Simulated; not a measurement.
Run this with the Python package of the program (0.2.0) and show what comes out.

`spin_c2h6sesi.py`
```python
"""Gap between spin states of C2H6SeSi at one geometry."""

from dataclasses import dataclass

import dft as az


@dataclass
class RunConfig:
    basis: str = "def2-SVP"
    method: str = "mp2"


cfg = RunConfig()

geometry_ang = [
    ("C", (-1.0328, 0.8605, -0.734)),
    ("C", (-0.8785, -0.3709, -0.4106)),
    ("Si", (0.425, -0.8383, 0.7656)),
    ("Se", (2.5671, -0.2497, -0.0763)),
    ("H", (-1.8695, 1.1531, -1.462)),
    ("H", (-0.4711, 1.7173, -0.3316)),
    ("H", (-1.4739, -1.1448, -0.8288)),
    ("H", (0.4589, -2.2763, 0.9915)),
    ("H", (0.2474, -0.1297, 2.1005)),
    ("H", (2.1106, 1.2276, -0.0114)),
]
geometry = az.Crystal.molecule()
for symbol, xyz in geometry_ang:
    geometry = geometry.atom(symbol, xyz)

job = (
    geometry.calculation()
    .basis(gaussian=cfg.basis)
    .correlation(cfg.method)
)
found = {}
for unpaired in [0, 2, 4]:
    summary = job.spin("collinear", total=unpaired).run(threads=1).report
    s = unpaired / 2
    found[unpaired] = summary["free_energy_ev"]
    print(f"2S+1 = {unpaired + 1}: E = {found[unpaired]:.5f} eV, <S^2> = {abs(summary['mean_field']['state']['spin_squared']):.3f} (pure state {s * (s + 1):.2f})")
lowest = min(found, key=found.get)
for unpaired, e in found.items():
    print(f"multiplicity {unpaired + 1}: {(e - found[lowest]):.3f} eV above the lowest")
```

```console
$ python spin_c2h6sesi.py
2S+1 = 1: E = -75325.17139 eV, <S^2> = 0.000 (pure state 0.00)
2S+1 = 3: E = -75320.33450 eV, <S^2> = 2.019 (pure state 2.00)
2S+1 = 5: E = -75315.46319 eV, <S^2> = 6.039 (pure state 6.00)
multiplicity 1: 0.000 eV above the lowest
multiplicity 3: 4.837 eV above the lowest
multiplicity 5: 9.708 eV above the lowest
```

In order: multiplicity 1 (+0.00 eV), multiplicity 3 (+4.84 eV) and multiplicity 5 (+9.71 eV), all at the one geometry.

Total energies depend on the basis set; only differences at equal settings carry meaning. The geometry is a force-field or estimated start, not a minimum of this method, and the basis set is short of its limit. All parts are taken at fixed geometry, without zero-point energy. S² is that of the Hartree-Fock reference. The whole script took 31 s on 1 thread of Arm Neoverse V2 (shared host), peak memory 0.47 GiB.

(Lines on the test bed's own set-up are left out of the output.)
